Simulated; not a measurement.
# C100 slab, KC100 slab: single point and relaxing the atoms, part 2 of 3

Aim: for C100 slab, KC100 slab, 8 runs in a chain (single point and relaxing the atoms).

DFT PBE+D3(BJ), scalar-relativistic, plane waves, PAW, and further levels as typed in the inputs.

### 5 Single point: LDA

It takes the final geometry of step 3.

input.yaml reads:

```yaml
crystal:
  lattice:
    - [12.3, 0.0, 0.0]
    - [-6.15, 10.6521124665, 0.0]
    - [0.0, 0.0, 23.35]
  atoms:
    - { symbol: C, position: [-0.0002077448, -0.0001977681, 0.5737105527] }
    - { symbol: C, position: [0.0662501295, 0.1331250648, 0.5731967251] }
    - { symbol: C, position: [0.0, 0.0, 0.4282655246] }
    - { symbol: C, position: [0.1333333333, 0.0666666667, 0.4282655246] }
    - { symbol: C, position: [-0.0002077448, 0.1999900232, 0.5737105527] }
    - { symbol: C, position: [0.0664752175, 0.3333508832, 0.5737609995] }
    - { symbol: C, position: [0.0, 0.2, 0.4282655246] }
    - { symbol: C, position: [0.1333333333, 0.2666666667, 0.4282655246] }
    - { symbol: C, position: [-7.59133e-05, 0.4000617048, 0.5742629723] }
    - { symbol: C, position: [0.0666375677, 0.5333624323, 0.574403055] }
    - { symbol: C, position: [0.0, 0.4, 0.4282655246] }
    - { symbol: C, position: [0.1333333333, 0.4666666667, 0.4282655246] }
    - { symbol: C, position: [0.0, 0.6, 0.5744987098] }
    - { symbol: C, position: [0.0666375677, 0.7332751353, 0.574403055] }
    - { symbol: C, position: [0.0, 0.6, 0.4282655246] }
    - { symbol: C, position: [0.1333333333, 0.6666666667, 0.4282655246] }
    - { symbol: C, position: [-7.59133e-05, 0.7998623818, 0.5742629723] }
    - { symbol: C, position: [0.0664752175, 0.9331243343, 0.5737609995] }
    - { symbol: C, position: [0.0, 0.8, 0.4282655246] }
    - { symbol: C, position: [0.1333333333, 0.8666666667, 0.4282655246] }
    - { symbol: C, position: [0.1997839471, -0.0004321059, 0.5731944344] }
    - { symbol: C, position: [0.2664888014, 0.1329776027, 0.5720317311] }
    - { symbol: C, position: [0.2, 0.0, 0.4282655246] }
    - { symbol: C, position: [0.3333333333, 0.0666666667, 0.4282655246] }
    - { symbol: C, position: [0.1996382677, 0.1998191339, 0.5719839152] }
    - { symbol: C, position: [0.2664888014, 0.3335111986, 0.5720317311] }
    - { symbol: C, position: [0.2, 0.2, 0.4282655246] }
    - { symbol: C, position: [0.3333333333, 0.2666666667, 0.4282655246] }
    - { symbol: C, position: [0.1997839471, 0.4002160529, 0.5731944344] }
    - { symbol: C, position: [0.2666491168, 0.5335247825, 0.5737609995] }
    - { symbol: C, position: [0.2, 0.4, 0.4282655246] }
    - { symbol: C, position: [0.3333333333, 0.4666666667, 0.4282655246] }
    - { symbol: C, position: [0.1999382952, 0.6000759133, 0.5742629723] }
    - { symbol: C, position: [0.2666867311, 0.7333433655, 0.5743739493] }
    - { symbol: C, position: [0.2, 0.6, 0.4282655246] }
    - { symbol: C, position: [0.3333333333, 0.6666666667, 0.4282655246] }
    - { symbol: C, position: [0.1999382952, 0.7998623818, 0.5742629723] }
    - { symbol: C, position: [0.2666491168, 0.9331243343, 0.5737609995] }
    - { symbol: C, position: [0.2, 0.8, 0.4282655246] }
    - { symbol: C, position: [0.3333333333, 0.8666666667, 0.4282655246] }
    - { symbol: C, position: [0.4000099768, -0.0001977681, 0.5737105527] }
    - { symbol: C, position: [0.4668749352, 0.1331250648, 0.5731967251] }
    - { symbol: C, position: [0.4, 0.0, 0.4282655246] }
    - { symbol: C, position: [0.5333333333, 0.0666666667, 0.4282655246] }
    - { symbol: C, position: [0.4001808661, 0.1998191339, 0.5719839152] }
    - { symbol: C, position: [0.4670223973, 0.3335111986, 0.5720317311] }
    - { symbol: C, position: [0.4, 0.2, 0.4282655246] }
    - { symbol: C, position: [0.5333333333, 0.2666666667, 0.4282655246] }
    - { symbol: C, position: [0.4001808661, 0.4003617323, 0.5719839152] }
    - { symbol: C, position: [0.4668749352, 0.5337498705, 0.5731967251] }
    - { symbol: C, position: [0.4, 0.4, 0.4282655246] }
    - { symbol: C, position: [0.5333333333, 0.4666666667, 0.4282655246] }
    - { symbol: C, position: [0.4000099768, 0.6002077448, 0.5737105527] }
    - { symbol: C, position: [0.4667198474, 0.7334624851, 0.5742265399] }
    - { symbol: C, position: [0.4, 0.6, 0.4282655246] }
    - { symbol: C, position: [0.5333333333, 0.6666666667, 0.4282655246] }
    - { symbol: C, position: [0.3999711502, 0.7999855751, 0.5743155341] }
    - { symbol: C, position: [0.4667198474, 0.9332573623, 0.5742265399] }
    - { symbol: C, position: [0.4, 0.8, 0.4282655246] }
    - { symbol: C, position: [0.5333333333, 0.8666666667, 0.4282655246] }
    - { symbol: C, position: [0.6000277351, -2.77351e-05, 0.5742862878] }
    - { symbol: C, position: [0.6667426377, 0.1332801526, 0.5742265399] }
    - { symbol: C, position: [0.6, 0.0, 0.4282655246] }
    - { symbol: C, position: [0.7333333333, 0.0666666667, 0.4282655246] }
    - { symbol: C, position: [0.6001977681, 0.1999900232, 0.5737105527] }
    - { symbol: C, position: [0.6668756657, 0.3333508832, 0.5737609995] }
    - { symbol: C, position: [0.6, 0.2, 0.4282655246] }
    - { symbol: C, position: [0.7333333333, 0.2666666667, 0.4282655246] }
    - { symbol: C, position: [0.6004321059, 0.4002160529, 0.5731944344] }
    - { symbol: C, position: [0.6668756657, 0.5335247825, 0.5737609995] }
    - { symbol: C, position: [0.6, 0.4, 0.4282655246] }
    - { symbol: C, position: [0.7333333333, 0.4666666667, 0.4282655246] }
    - { symbol: C, position: [0.6001977681, 0.6002077448, 0.5737105527] }
    - { symbol: C, position: [0.6667426377, 0.7334624851, 0.5742265399] }
    - { symbol: C, position: [0.6, 0.6, 0.4282655246] }
    - { symbol: C, position: [0.7333333333, 0.6666666667, 0.4282655246] }
    - { symbol: C, position: [0.6000277351, 0.8000554702, 0.5742862878] }
    - { symbol: C, position: [0.6666666667, 0.9333333333, 0.5744124205] }
    - { symbol: C, position: [0.6, 0.8, 0.4282655246] }
    - { symbol: C, position: [0.7333333333, 0.8666666667, 0.4282655246] }
    - { symbol: C, position: [0.7999445298, -2.77351e-05, 0.5742862878] }
    - { symbol: C, position: [0.8665375149, 0.1332801526, 0.5742265399] }
    - { symbol: C, position: [0.8, 0.0, 0.4282655246] }
    - { symbol: C, position: [0.9333333333, 0.0666666667, 0.4282655246] }
    - { symbol: C, position: [0.8000144249, 0.2000288498, 0.5743155341] }
    - { symbol: C, position: [0.8666566345, 0.3333132689, 0.5743739493] }
    - { symbol: C, position: [0.8, 0.2, 0.4282655246] }
    - { symbol: C, position: [0.9333333333, 0.2666666667, 0.4282655246] }
    - { symbol: C, position: [0.8001376182, 0.4000617048, 0.5742629723] }
    - { symbol: C, position: [0.8667248647, 0.5333624323, 0.574403055] }
    - { symbol: C, position: [0.8, 0.4, 0.4282655246] }
    - { symbol: C, position: [0.9333333333, 0.4666666667, 0.4282655246] }
    - { symbol: C, position: [0.8001376182, 0.6000759133, 0.5742629723] }
    - { symbol: C, position: [0.8666566345, 0.7333433655, 0.5743739493] }
    - { symbol: C, position: [0.8, 0.6, 0.4282655246] }
    - { symbol: C, position: [0.9333333333, 0.6666666667, 0.4282655246] }
    - { symbol: C, position: [0.8000144249, 0.7999855751, 0.5743155341] }
    - { symbol: C, position: [0.8665375149, 0.9332573623, 0.5742265399] }
    - { symbol: C, position: [0.8, 0.8, 0.4282655246] }
    - { symbol: C, position: [0.9333333333, 0.8666666667, 0.4282655246] }
    - { symbol: K, position: [0.3333333333, 0.2666666667, 0.682911734] }
scf:
  occupations: { method: gaussian, width: 0.05 }
output:
  forces: true
hamiltonian:
  xc: lda
kpoints:
  mp_grid: { grid: [3, 3, 1] }
efield:
  axis: 3
  dipole_correction: true
```

Launch:

```console
$ dft run input.yaml --threads 8 --pin off --max-ram 14336MiB --backend cpu --events-out ev --progress --plain --runs-dir out
```

The log of the run, shortened:

```text
[...]
SCF converged after 10 iterations
Free energy (F): -25793.588247 eV
[...]
E sigma→0 (E₀):  -25793.583970 eV
Entropy (-TS):   -0.008554 eV (-0.085 meV/atom)
Fermi energy:    0.127995 eV
Dipole field:    D = 0.112852 V/Å  (p = 1.907994 e·Å, saw-weighted, corrected)
Work function:   Φ+ = 1.7309 eV   Φ− = 4.3660 eV
[...]
--- Forces (eV/Å), atoms counted from 1 ---
  atom   1  C     -0.00336047    -0.01179477    -0.01299421
  atom   2  C     -0.00197613    -0.00114092     0.00829434
  atom   3  C     -0.00261332    -0.00161810     0.01016009
  atom   4  C     -0.00137140    -0.00317631     0.01113841
  atom   5  C     -0.01189480     0.00298713    -0.01299421
  atom   6  C     -0.01142993    -0.00279540    -0.01147922
  atom   7  C     -0.00270797    -0.00145415     0.01016009
  atom   8  C     -0.00343647     0.00040049     0.01113841
[...]
```

Wall time 91 s (8 threads of Intel Xeon at 2.50GHz (Skylake/Cascade Lake), shared host); peak memory 9.9 GiB.

### 6 Relaxing the atoms: PBE+D3(BJ)

input.yaml reads:

```yaml
crystal:
  lattice:
    - [12.3, 0.0, 0.0]
    - [-6.15, 10.6521124665, 0.0]
    - [0.0, 0.0, 23.35]
  atoms:
    - { symbol: C, position: [0.0, 0.0, 0.5717344754] }
    - { symbol: C, position: [0.0666666667, 0.1333333333, 0.5717344754] }
    - { symbol: C, position: [0.0, 0.0, 0.4282655246] }
    - { symbol: C, position: [0.1333333333, 0.0666666667, 0.4282655246] }
    - { symbol: C, position: [0.0, 0.2, 0.5717344754] }
    - { symbol: C, position: [0.0666666667, 0.3333333333, 0.5717344754] }
    - { symbol: C, position: [0.0, 0.2, 0.4282655246] }
    - { symbol: C, position: [0.1333333333, 0.2666666667, 0.4282655246] }
    - { symbol: C, position: [0.0, 0.4, 0.5717344754] }
    - { symbol: C, position: [0.0666666667, 0.5333333333, 0.5717344754] }
    - { symbol: C, position: [0.0, 0.4, 0.4282655246] }
    - { symbol: C, position: [0.1333333333, 0.4666666667, 0.4282655246] }
    - { symbol: C, position: [0.0, 0.6, 0.5717344754] }
    - { symbol: C, position: [0.0666666667, 0.7333333333, 0.5717344754] }
    - { symbol: C, position: [0.0, 0.6, 0.4282655246] }
    - { symbol: C, position: [0.1333333333, 0.6666666667, 0.4282655246] }
    - { symbol: C, position: [0.0, 0.8, 0.5717344754] }
    - { symbol: C, position: [0.0666666667, 0.9333333333, 0.5717344754] }
    - { symbol: C, position: [0.0, 0.8, 0.4282655246] }
    - { symbol: C, position: [0.1333333333, 0.8666666667, 0.4282655246] }
    - { symbol: C, position: [0.2, 0.0, 0.5717344754] }
    - { symbol: C, position: [0.2666666667, 0.1333333333, 0.5717344754] }
    - { symbol: C, position: [0.2, 0.0, 0.4282655246] }
    - { symbol: C, position: [0.3333333333, 0.0666666667, 0.4282655246] }
    - { symbol: C, position: [0.2, 0.2, 0.5717344754] }
    - { symbol: C, position: [0.2666666667, 0.3333333333, 0.5717344754] }
    - { symbol: C, position: [0.2, 0.2, 0.4282655246] }
    - { symbol: C, position: [0.3333333333, 0.2666666667, 0.4282655246] }
    - { symbol: C, position: [0.2, 0.4, 0.5717344754] }
    - { symbol: C, position: [0.2666666667, 0.5333333333, 0.5717344754] }
    - { symbol: C, position: [0.2, 0.4, 0.4282655246] }
    - { symbol: C, position: [0.3333333333, 0.4666666667, 0.4282655246] }
    - { symbol: C, position: [0.2, 0.6, 0.5717344754] }
    - { symbol: C, position: [0.2666666667, 0.7333333333, 0.5717344754] }
    - { symbol: C, position: [0.2, 0.6, 0.4282655246] }
    - { symbol: C, position: [0.3333333333, 0.6666666667, 0.4282655246] }
    - { symbol: C, position: [0.2, 0.8, 0.5717344754] }
    - { symbol: C, position: [0.2666666667, 0.9333333333, 0.5717344754] }
    - { symbol: C, position: [0.2, 0.8, 0.4282655246] }
    - { symbol: C, position: [0.3333333333, 0.8666666667, 0.4282655246] }
    - { symbol: C, position: [0.4, 0.0, 0.5717344754] }
    - { symbol: C, position: [0.4666666667, 0.1333333333, 0.5717344754] }
    - { symbol: C, position: [0.4, 0.0, 0.4282655246] }
    - { symbol: C, position: [0.5333333333, 0.0666666667, 0.4282655246] }
    - { symbol: C, position: [0.4, 0.2, 0.5717344754] }
    - { symbol: C, position: [0.4666666667, 0.3333333333, 0.5717344754] }
    - { symbol: C, position: [0.4, 0.2, 0.4282655246] }
    - { symbol: C, position: [0.5333333333, 0.2666666667, 0.4282655246] }
    - { symbol: C, position: [0.4, 0.4, 0.5717344754] }
    - { symbol: C, position: [0.4666666667, 0.5333333333, 0.5717344754] }
    - { symbol: C, position: [0.4, 0.4, 0.4282655246] }
    - { symbol: C, position: [0.5333333333, 0.4666666667, 0.4282655246] }
    - { symbol: C, position: [0.4, 0.6, 0.5717344754] }
    - { symbol: C, position: [0.4666666667, 0.7333333333, 0.5717344754] }
    - { symbol: C, position: [0.4, 0.6, 0.4282655246] }
    - { symbol: C, position: [0.5333333333, 0.6666666667, 0.4282655246] }
    - { symbol: C, position: [0.4, 0.8, 0.5717344754] }
    - { symbol: C, position: [0.4666666667, 0.9333333333, 0.5717344754] }
    - { symbol: C, position: [0.4, 0.8, 0.4282655246] }
    - { symbol: C, position: [0.5333333333, 0.8666666667, 0.4282655246] }
    - { symbol: C, position: [0.6, 0.0, 0.5717344754] }
    - { symbol: C, position: [0.6666666667, 0.1333333333, 0.5717344754] }
    - { symbol: C, position: [0.6, 0.0, 0.4282655246] }
    - { symbol: C, position: [0.7333333333, 0.0666666667, 0.4282655246] }
    - { symbol: C, position: [0.6, 0.2, 0.5717344754] }
    - { symbol: C, position: [0.6666666667, 0.3333333333, 0.5717344754] }
    - { symbol: C, position: [0.6, 0.2, 0.4282655246] }
    - { symbol: C, position: [0.7333333333, 0.2666666667, 0.4282655246] }
    - { symbol: C, position: [0.6, 0.4, 0.5717344754] }
    - { symbol: C, position: [0.6666666667, 0.5333333333, 0.5717344754] }
    - { symbol: C, position: [0.6, 0.4, 0.4282655246] }
    - { symbol: C, position: [0.7333333333, 0.4666666667, 0.4282655246] }
    - { symbol: C, position: [0.6, 0.6, 0.5717344754] }
    - { symbol: C, position: [0.6666666667, 0.7333333333, 0.5717344754] }
    - { symbol: C, position: [0.6, 0.6, 0.4282655246] }
    - { symbol: C, position: [0.7333333333, 0.6666666667, 0.4282655246] }
    - { symbol: C, position: [0.6, 0.8, 0.5717344754] }
    - { symbol: C, position: [0.6666666667, 0.9333333333, 0.5717344754] }
    - { symbol: C, position: [0.6, 0.8, 0.4282655246] }
    - { symbol: C, position: [0.7333333333, 0.8666666667, 0.4282655246] }
    - { symbol: C, position: [0.8, 0.0, 0.5717344754] }
    - { symbol: C, position: [0.8666666667, 0.1333333333, 0.5717344754] }
    - { symbol: C, position: [0.8, 0.0, 0.4282655246] }
    - { symbol: C, position: [0.9333333333, 0.0666666667, 0.4282655246] }
    - { symbol: C, position: [0.8, 0.2, 0.5717344754] }
    - { symbol: C, position: [0.8666666667, 0.3333333333, 0.5717344754] }
    - { symbol: C, position: [0.8, 0.2, 0.4282655246] }
    - { symbol: C, position: [0.9333333333, 0.2666666667, 0.4282655246] }
    - { symbol: C, position: [0.8, 0.4, 0.5717344754] }
    - { symbol: C, position: [0.8666666667, 0.5333333333, 0.5717344754] }
    - { symbol: C, position: [0.8, 0.4, 0.4282655246] }
    - { symbol: C, position: [0.9333333333, 0.4666666667, 0.4282655246] }
    - { symbol: C, position: [0.8, 0.6, 0.5717344754] }
    - { symbol: C, position: [0.8666666667, 0.7333333333, 0.5717344754] }
    - { symbol: C, position: [0.8, 0.6, 0.4282655246] }
    - { symbol: C, position: [0.9333333333, 0.6666666667, 0.4282655246] }
    - { symbol: C, position: [0.8, 0.8, 0.5717344754] }
    - { symbol: C, position: [0.8666666667, 0.9333333333, 0.5717344754] }
    - { symbol: C, position: [0.8, 0.8, 0.4282655246] }
    - { symbol: C, position: [0.9333333333, 0.8666666667, 0.4282655246] }
    - { symbol: K, position: [0.2333333333, 0.2666666667, 0.6852248394] }
scf:
  occupations: { method: gaussian, width: 0.05 }
output:
  forces: true
hamiltonian:
  xc: pbe
  dispersion: d3bj
kpoints:
  mp_grid: { grid: [3, 3, 1] }
efield:
  axis: 3
  dipole_correction: true
relax:
  f_tol: 0.005
  max_steps: 80
  constraints:
    - { sites: [2, 3, 6, 7, 10, 11, 14, 15, 18, 19, 22, 23, 26, 27, 30, 31, 34, 35, 38, 39, 42, 43, 46, 47, 50, 51, 54, 55, 58, 59, 62, 63, 66, 67, 70, 71, 74, 75, 78, 79, 82, 83, 86, 87, 90, 91, 94, 95, 98, 99] }
    - { site: 100, fix: xy }
  escape_saddle: false
```

Launch:

```console
$ dft run input.yaml --threads 8 --pin off --max-ram 14336MiB --backend cpu --events-out ev --progress --plain --runs-dir out
```

The log of the run, shortened:

```text
Warning: RAYON_NUM_THREADS=8 ignored (pool sized by the plan → 8); use --threads N
[...]
[... 4 set-up lines as earlier in the session ...]
[...]
Crystal: 101 atoms, lattice volume = 3059.340 Å³
[...]
    - { symbol: C, position: [0.9333333333495049, 0.6666666667, 0.42826552460000006] }
    - { symbol: C, position: [0.7999925479898164, 0.7999740217403486, 0.5744838256978207] }
    - { symbol: C, position: [0.8665408841475932, 0.9332642996606973, 0.5741945716583695] }
    - { symbol: C, position: [0.7999999999995051, 0.8000000000000002, 0.42826552460000006] }
    - { symbol: C, position: [0.933333333349505, 0.8666666667, 0.42826552460000006] }
    - { symbol: K, position: [0.23333333334950496, 0.2666666667, 0.6893613128085635] }
```

It took 11 min on 8 threads of Intel Xeon at 2.50GHz (Skylake/Cascade Lake), shared host; peak memory 11 GiB.

The steps of the relaxation:

| step | energy from step 1 (eV/cell) | largest force component (eV/Å) |
| --- | --- | --- |
| 1 | 0.0000 | 0.3693 |
| 2 | -0.0356 | 0.0531 |
| 3 | -0.0392 | 0.0174 |
| 4 | -0.0394 | 0.0064 |
| 5 | -0.0395 | 0.0050 |

Step 1 is the start.

(Part 2 of 3 ends here.)
